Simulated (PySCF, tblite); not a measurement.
# 3-bromo-5-chloro-1,2,4-thiadiazole (C2BrClN2S): isotopologues and vibrational averages

How do isotopes change the rotational constants and shieldings of 3-bromo-5-chloro-1,2,4-thiadiazole (C2BrClN2S) (`Clc1nc(Br)ns1`)?

Computed with tblite 0.8.0 (tight binding) and PySCF 2.14.0 (DFT, with response routines of our own); each step states its level. Atoms count from 0 throughout.

### Step 1. The molecule as given

7 atoms, charge 0, multiplicity 1; geometry from: force field or distance geometry start.

Bonds of the start (Å): C1–N2 1.24, C1–S6 1.86, C3–Br4 1.99, C3–N5 1.29, Cl0–C1 1.77, N2–C3 1.34, N5–S6 1.87.

### Step 2. GFN2-xTB relaxation, lowest of a short conformer search

Job settings and geometry (Å):

```
{"job": {"xc": "GFN2-xTB", "basis": "xTB", "kind": "relax"}, "charge": 0, "multiplicity": 1}
Cl     2.805400    -0.863000    -0.657900
C      1.198100    -0.170900    -0.415100
N      0.104200    -0.723000    -0.198100
C     -1.041500    -0.042900    -0.040900
Br    -2.732600    -1.049200     0.256300
N     -1.065900     1.248400     0.038400
S      0.745600     1.620100    -0.240500
```

The run is started by

```
OMP_NUM_THREADS=1 python ens_run.py task.json out
```

This one command runs the whole study; its stages follow in the order run.

The log of the run:

```text
step      E/eV     max force
  0    -597.32697    4.613
  1    -597.86499    3.118
  2    -598.40923    2.513
  3    -598.56539    1.247
  4    -598.63644    1.077
  5    -598.65261    0.409
  6    -598.65970    0.270
  7    -598.66288    0.280
  8    -598.66939    0.253
  9    -598.67488    0.279
 10    -598.67867    0.160
 11    -598.67993    0.075
 12    -598.68039    0.056
 13    -598.68060    0.039
 14    -598.68070    0.024
 15    -598.68076    0.024
 16    -598.68080    0.023
 17    -598.68082    0.016
 18    -598.68083    0.007
 19    -598.68083    0.003
```

The energy fell by 1.354 eV, and the atoms moved 0.16 Å (root mean square).

### Step 3. Tight optimisation and Hessian

Job settings and geometry (Å):

```
{"job": {"xc": "B3LYP", "basis": "pcSseg-1", "grid": 2, "temperatures": [350, 400], "kind": "geom"}, "charge": 0, "multiplicity": 1}
Cl     2.668182    -0.691538    -0.640272
C      1.112551    -0.130889    -0.368483
N      0.075652    -0.889919    -0.219207
C     -1.005273    -0.115709    -0.016937
Br    -2.660743    -0.903780     0.237203
N     -0.867289     1.178376    -0.001771
S      0.690253     1.573076    -0.248303
```

The log of the run:

```text
step   0  E = -98449.7847957 eV  max force = 1.57021
step   1  E = -98449.8758462 eV  max force = 0.23649
step   2  E = -98449.8779205 eV  max force = 0.05593
step   3  E = -98449.8779893 eV  max force = 0.00645
step   4  E = -98449.8779922 eV  max force = 0.00091
step   5  E = -98449.8779922 eV  max force = 0.00091
step   6  E = -98449.8779923 eV  max force = 0.00046
harmonic wavenumbers (cm-1): 150.4 167.7 258.2 309.1 323.2 476.7 545.8 682.2 690.0 762.7 903.3 1059.7 1216.5 1403.3 1503.4
```

Run time: 8.8 min. Hardware: 1 thread of Intel Xeon 6975P-C, shared host; peak memory 0.71 GiB.

### Step 4. Displacements along the modes, parent

Job settings and geometry (Å):

```
{"job": {"xc": "B3LYP", "basis": "pcSseg-1", "grid": 2, "temperatures": [350, 400], "kind": "vib", "mass_numbers": [35, 12, 14, 12, 79, 14, 32]}, "charge": 0, "multiplicity": 1}
Cl     2.707093    -0.699074    -0.648231
C      1.109682    -0.126570    -0.367084
N      0.082872    -0.901039    -0.219278
C     -1.010209    -0.101522    -0.015032
Br    -2.687227    -0.917716     0.239957
N     -0.905798     1.196653     0.005046
S      0.716921     1.568885    -0.253149
```

The log of the run:

```text
mode    cm-1    km/mol   phi_rrr   E(+)/cm-1  E(-)/cm-1
  1    150.42     1.18      -0.6      27.15      27.23
  2    167.70     0.30       1.9      30.18      30.20
  3    258.20     2.97      -0.0      46.50      46.60
  4    309.13     1.28      29.0      56.64      54.67
  5    323.25     2.19      16.5      58.83      57.54
  6    476.74     7.60      32.4      86.96      84.69
  7    545.80     1.43       0.1      98.37      98.34
  8    682.19     1.87     -93.8     119.47     126.18
  9    690.04     4.98       0.1     124.25     124.26
 10    762.73     6.54     249.9     146.82     128.77
 11    903.26    59.93     -64.4     160.29     164.91
 12   1059.73   133.70     -18.2     190.15     191.45
 13   1216.46   239.01     306.9     230.50     208.42
 14   1403.27    33.98    -384.1     239.26     266.90
 15   1503.43   238.81    -158.8     265.38     276.79
```

Run time: 8.3 min. Hardware: 1 thread of Intel Xeon 6975P-C, shared host; peak memory 0.89 GiB.

### Step 5. Displacements along the modes, 13C at atom 3

Job settings and geometry (Å):

```
{"job": {"xc": "B3LYP", "basis": "pcSseg-1", "grid": 2, "temperatures": [350, 400], "kind": "vib", "mass_numbers": [35, 12, 14, 13, 79, 14, 32]}, "charge": 0, "multiplicity": 1}
Cl     2.707093    -0.699074    -0.648231
C      1.109682    -0.126570    -0.367084
N      0.082872    -0.901039    -0.219278
C     -1.010209    -0.101522    -0.015032
Br    -2.687227    -0.917716     0.239957
N     -0.905798     1.196653     0.005046
S      0.716921     1.568885    -0.253149
```

The log of the run:

```text
mode    cm-1    km/mol   phi_rrr   E(+)/cm-1  E(-)/cm-1
  1    149.30     1.18      -0.6      26.95      27.02
  2    167.22     0.30      -1.8      30.12      30.10
  3    257.15     2.85       0.0      46.31      46.41
  4    308.29     1.34     -27.5      54.57      56.43
  5    322.85     2.06      16.7      58.76      57.46
  6    474.01     7.76      32.1      86.46      84.21
  7    543.54     1.68       0.1      97.95      97.92
  8    675.26     4.78       0.2     121.60     121.59
  9    681.64     2.20     -92.5     119.41     126.03
 10    761.32     7.25     245.5     146.39     128.66
 11    894.88    62.73     -64.0     158.80     163.39
 12   1058.31   130.14     -14.5     190.03     191.06
 13   1185.61   216.95     314.9     225.26     202.60
 14   1379.77    29.85    -407.9     234.26     263.60
 15   1493.37   244.68    -303.9     258.47     280.31
```

Run time: 8.2 min. Hardware: 1 thread of Intel Xeon 6975P-C, shared host; peak memory 0.89 GiB.

### Step 6. Vibrational averages by isotopologue

Job settings and geometry (Å):

```
{"job": {"xc": "B3LYP", "basis": "pcSseg-1", "grid": 2, "temperatures": [350, 400], "kind": "iso"}, "charge": 0, "multiplicity": 1}
Cl     2.707093    -0.699074    -0.648231
C      1.109682    -0.126570    -0.367084
N      0.082872    -0.901039    -0.219278
C     -1.010209    -0.101522    -0.015032
Br    -2.687227    -0.917716     0.239957
N     -0.905798     1.196653     0.005046
S      0.716921     1.568885    -0.253149
```

The log of the run:

```text
parent
  Be/MHz 3136.477 581.012 490.205
  B0/MHz 3121.894 578.513 487.956
  ZPE/cm-1 5226.2
  <sigma>(0 K)/ppm 604.761 -14.325 -98.254 6.557 1764.684 -87.874 -45.245
13C at atom 3
  Be/MHz 3135.6 580.873 490.085
  B0/MHz 3121.046 578.41 487.862
  ZPE/cm-1 5176.3
  <sigma>(0 K)/ppm 604.766 -14.334 -98.192 6.592 1765.248 -87.760 -45.188
```

Rotational constants (MHz) at equilibrium and in the ground state:

| isotopologue | Be | B0 | zero-point change (cm⁻¹) |
| --- | --- | --- | --- |
| parent | 3136.5, 581.0, 490.2 | 3121.9, 578.5, 488.0 | 0.0 |
| 13C at atom 3 | 3135.6, 580.9, 490.1 | 3121.0, 578.4, 487.9 | -49.9 |

Shieldings of the first species (ppm): at equilibrium, the vibrational parts at 0 K, and the averages:

| atom | equilibrium | anharmonic | harmonic | 0 K | 350 K | 400 K |
| --- | --- | --- | --- | --- | --- | --- |
| Cl0 | 620.75 | -5.47 | -10.51 | 604.76 | 598.92 | 597.36 |
| C1 | -11.79 | -1.42 | -1.11 | -14.33 | -14.82 | -14.97 |
| N2 | -91.83 | -2.44 | -3.98 | -98.25 | -99.34 | -99.66 |
| C3 | 8.60 | -1.25 | -0.79 | 6.56 | 6.28 | 6.20 |
| Br4 | 1796.87 | -13.19 | -18.99 | 1764.68 | 1745.70 | 1741.19 |
| N5 | -78.32 | -3.87 | -5.69 | -87.87 | -89.71 | -90.30 |
| S6 | -24.74 | -8.99 | -11.52 | -45.25 | -50.42 | -52.02 |

Isotope effects on the shieldings at 0 K (ppb; positive means more shielded):

| atom | 13C at atom 3 |
| --- | --- |
| Cl0 | 5 |
| C1 | -8 |
| N2 | 62 |
| C3 | 35 |
| Br4 | 564 |
| N5 | 113 |
| S6 | 58 |

### Step 7. Outcome

| quantity | value |
| --- | --- |
| point group | Cs |
| B0 of the first species | 3121.9, 578.5, 488.0 MHz |
| zero-point energy | 5226 cm⁻¹ |
| zero-point change of σ(Br4) | -32.18 ppm |

In words: Zero-point motion changes the shielding of Br4 most, by -32.18 ppm. The largest secondary isotope effect is 564 ppb on Br4, 1 bond from the change (13C at atom 3). The job flags a low mode; perturbation theory is less sure for low modes. Spin-orbit coupling is left out, which matters at and beside the heavy atoms.
